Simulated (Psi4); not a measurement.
# UTPSSh/def2-SVPD run of GaH2O2 (SMILES [OH][Ga][OH])

Aim: the vertical ionisation energy of GaH2O2 at UTPSSh/def2-SVPD, from 2 runs. 

The results are computed with Psi4 1.11.

**1. The structure to begin with**

The species is GaH2O2 (5 atoms), meant as a doublet with charge 0. As SMILES, `[OH][Ga][OH]`. The shape is that of a PBE0-D4/def2-TZVP optimisation. This is one conformer, not always the lowest.

Bond lengths: O1–Ga2 1.804 Å, Ga2–O3 1.795 Å, O1–H4 0.960 Å, O3–H5 0.963 Å. Angles: O1–Ga2–O3 114.9°, Ga2–O1–H4 114.9°, Ga2–O3–H5 111.1°.

**2. Energy and gradient at UTPSSh/def2-SVPD**

Contents of job.py:

```python
import psi4

psi4.set_memory('1600 MB')
psi4.set_num_threads(1)
psi4.set_output_file('psi4.out', False)

mol = psi4.geometry("""
0 2
O     -0.70033250     0.04081808    -2.40826697
Ga    -0.58902763    -1.42447555     0.66820716
O      1.16822869     0.29271858     3.00674324
H     -1.63914844    -0.87796676    -3.65945464
H      1.85476619     1.82963283     2.31434758
units au
symmetry c1
""")

options = {'reference': 'uks', 'puream': True, 'e_convergence': 1e-09, 'd_convergence': 1e-08, 'scf_type': 'pk', 'dft_radial_points': 99, 'dft_spherical_points': 590, 'maxiter': 100}
psi4.set_options(options)

result = psi4.gradient('tpssh/def2-SVPD', molecule=mol)
print('gradient / Eh bohr^-1')
print(result.np.round(6))
for k, v in sorted(psi4.core.scalar_variables().items()):
    print(f'{k:45s} {v:18.10f}')
```

On the command line:

```console
$ python job.py
```

psi4.out:

```text
[...]
  Running in c1 symmetry.
[...]
  Nuclear repulsion =  182.431292315846804
[...]
  Multiplicity = 2
[...]
  Nalpha       = 25
  Nbeta        = 24
[...]
    Number of basis functions: 100
[...]
   @UKS iter   1: -2074.40890472906904   -1.84327e+00   2.59037e-02 ADIIS/DIIS
[...]
   @UKS iter  15: -2076.15749621430132   -9.09495e-13   2.84852e-09 DIIS
[...]
   @S^2 Observed:                7.528175505E-01
[...]
    Orbital Energies [Eh]
    ---------------------
    Alpha Occupied:
       1A   -372.273592     2A    -45.729301     3A    -40.466812
       4A    -40.464766     5A    -40.463324     6A    -19.076371
       7A    -19.065694     8A     -5.451073     9A     -3.735937
      10A     -3.730756    11A     -3.727004    12A     -0.959686
      13A     -0.949483    14A     -0.799098    15A     -0.798762
      16A     -0.796865    17A     -0.792027    18A     -0.787676
      19A     -0.492238    20A     -0.458700    21A     -0.368276
      22A     -0.327559    23A     -0.316902    24A     -0.292798
      25A     -0.224777
    Alpha Virtual:
[...]
  @UKS Final Energy: -2076.15749621430132
   => Energetics <=
    Nuclear Repulsion Energy =            182.4312923158468038
    One-Electron Energy =               -3255.4567711188833528
    Two-Electron Energy =                1080.7680745186121385
    DFT Exchange-Correlation Energy =     -83.9000919298771350
    Empirical Dispersion Energy =           0.0000000000000000
    VV10 Nonlocal Energy =                  0.0000000000000000
    Total Energy =                      -2076.1574962143013181
[...]
 Multipole Moments:
 ------------------------------------------------------------------------------------
     Multipole            Electronic (a.u.)      Nuclear  (a.u.)        Total (a.u.)
 ------------------------------------------------------------------------------------
 L = 1.  Multiply by 2.5417464519 to convert [e a0] to [Debye]
 Dipole X            :         -1.7371840            1.3598249           -0.3773590
 Dipole Y            :         -3.5865787            3.2045837           -0.3819950
 Dipole Z            :          1.2023711           -1.6796047           -0.4772336
 Magnitude           :                                                    0.7183815
[...]
  -Total Gradient:
     Atom            X                  Y                   Z
    ------   -----------------  -----------------  -----------------
       1       -0.003339209205    -0.006571726515     0.001704027134
       2        0.004347088990     0.008825520462    -0.002706109680
       3       -0.001284306763     0.001793009302    -0.007392322817
       4        0.003892113398     0.003073583507     0.006538109908
       5       -0.003630074437    -0.007131793066     0.001832298270
[...]
```

Standard output:

```text
gradient / Eh bohr^-1
[[-0.003339 -0.006572  0.001704]
 [ 0.004347  0.008826 -0.002706]
 [-0.001284  0.001793 -0.007392]
 [ 0.003892  0.003074  0.006538]
 [-0.00363  -0.007132  0.001832]]
CURRENT ENERGY                                  -2076.1574962143
CURRENT REFERENCE ENERGY                        -2076.1574962143
DD SOLVATION ENERGY                                 0.0000000000
DFT FUNCTIONAL TOTAL ENERGY                     -2076.1574962143
DFT TOTAL ENERGY                                -2076.1574962143
DFT VV10 ENERGY                                     0.0000000000
DFT XC ENERGY                                     -83.9000919299
GRID ELECTRONS ALPHA                               24.9999997221
GRID ELECTRONS BETA                                23.9999997393
GRID ELECTRONS TOTAL                               48.9999994614
NUCLEAR REPULSION ENERGY                          182.4312923158
ONE-ELECTRON ENERGY                             -3255.4567711189
PCM POLARIZATION ENERGY                             0.0000000000
PE ENERGY                                           0.0000000000
SCF ITERATION ENERGY                            -2076.1574962143
SCF ITERATIONS                                     15.0000000000
SCF TOTAL ENERGY                                -2076.1574962143
TWO-ELECTRON ENERGY                              1080.7680745186
XC GRID RADIAL POINTS                              99.0000000000
XC GRID SPHERICAL POINTS                          590.0000000000
XC GRID TOTAL POINTS                           282389.0000000000
```

It took 2.3 min on 1 thread of Intel Xeon Platinum 8175M at 2.50GHz (Skylake/Cascade Lake), shared host; peak memory 0.77 GiB.

**3. The singlet cation: a single-point energy at TPSSh/def2-SVPD**

Contents of job.inp:

```
memory 1.6 GB

molecule mol {
  1 1
  O     -0.370600     0.021600    -1.274400
  Ga    -0.311700    -0.753800     0.353600
  O      0.618200     0.154900     1.591100
  H     -0.867400    -0.464600    -1.936500
  H      0.981500     0.968200     1.224700
  symmetry c1
}

set {
  puream true
  e_convergence 1e-09
  d_convergence 1e-08
  scf_type pk
  dft_radial_points 99
  dft_spherical_points 590
}

e, wfn = energy('tpssh/def2-SVPD', return_wfn=True)
```

On the command line:

```console
$ psi4 job.inp job.out -n 1
```

job.out:

```text
[...]
  Running in c1 symmetry.
[...]
  Nuclear repulsion =  182.431292115847441
[...]
  Multiplicity = 1
[...]
  Nalpha       = 24
  Nbeta        = 24
[...]
    Number of basis functions: 100
[...]
   @RKS iter   1: -2074.28915754007949   -1.72352e+00   2.51506e-02 ADIIS/DIIS
[...]
   @RKS iter  13: -2075.82601956332655   -2.27374e-12   2.00453e-09 DIIS
[...]
    Orbital Energies [Eh]
    ---------------------
    Doubly Occupied:
       1A   -372.590370     2A    -46.043442     3A    -40.781031
       4A    -40.780237     5A    -40.776626     6A    -19.343372
       7A    -19.313102     8A     -5.765244     9A     -4.048222
      10A     -4.047785    11A     -4.038840    12A     -1.213997
      13A     -1.194985    14A     -1.111693    15A     -1.111407
      16A     -1.105336    17A     -1.096163    18A     -1.090390
      19A     -0.738673    20A     -0.698970    21A     -0.610022
      22A     -0.560695    23A     -0.559761    24A     -0.529462
[...]
  @RKS Final Energy: -2075.82601956332655
   => Energetics <=
    Nuclear Repulsion Energy =            182.4312921158474410
    One-Electron Energy =               -3241.4459785604626632
    Two-Electron Energy =                1066.8105691009143356
    DFT Exchange-Correlation Energy =     -83.6219022196256390
    Empirical Dispersion Energy =           0.0000000000000000
    VV10 Nonlocal Energy =                  0.0000000000000000
    Total Energy =                      -2075.8260195633265539
[...]
 Multipole Moments:
 ------------------------------------------------------------------------------------
     Multipole            Electronic (a.u.)      Nuclear  (a.u.)        Total (a.u.)
 ------------------------------------------------------------------------------------
 L = 1.  Multiply by 2.5417464519 to convert [e a0] to [Debye]
 Dipole X            :         -2.0860308            1.3598250           -0.7262058
 Dipole Y            :         -4.1641329            3.2045837           -0.9595492
 Dipole Z            :          1.1777512           -1.6796047           -0.5018534
 Magnitude           :                                                    1.3038276
[...]
```

Run time: 71 s. Hardware: 1 thread of Intel Xeon Platinum 8175M at 2.50GHz (Skylake/Cascade Lake), shared host; peak memory 0.77 GiB.

**4. Results**

At UTPSSh/def2-SVPD:

```
                                          quantity           value
                      doublet GaH2O2: total energy  -2076.15750 Eh
                     doublet GaH2O2: dipole moment          1.83 D
doublet GaH2O2: HOMO energy (highest over α and β)        -6.12 eV
 doublet GaH2O2: LUMO energy (lowest over α and β)        -3.90 eV
                              doublet GaH2O2: ⟨S²⟩           0.753
          doublet GaH2O2: largest force on an atom      0.525 eV/Å
                      singlet cation: total energy  -2075.82602 Eh
                       singlet cation: HOMO energy       -14.41 eV
                       singlet cation: LUMO energy       -11.79 eV
                     singlet cation: HOMO–LUMO gap         2.62 eV
vertical ionisation energy (to the singlet cation)        9.020 eV
```

What this shows: The vertical ionisation energy comes to 9.02 eV (208 kcal/mol). The largest force (doublet GaH2O2) is 0.52 eV/Å: the shape isn't a stationary point for this species at this level. Only the singlet of the ionised species was computed; a triplet could lie lower.
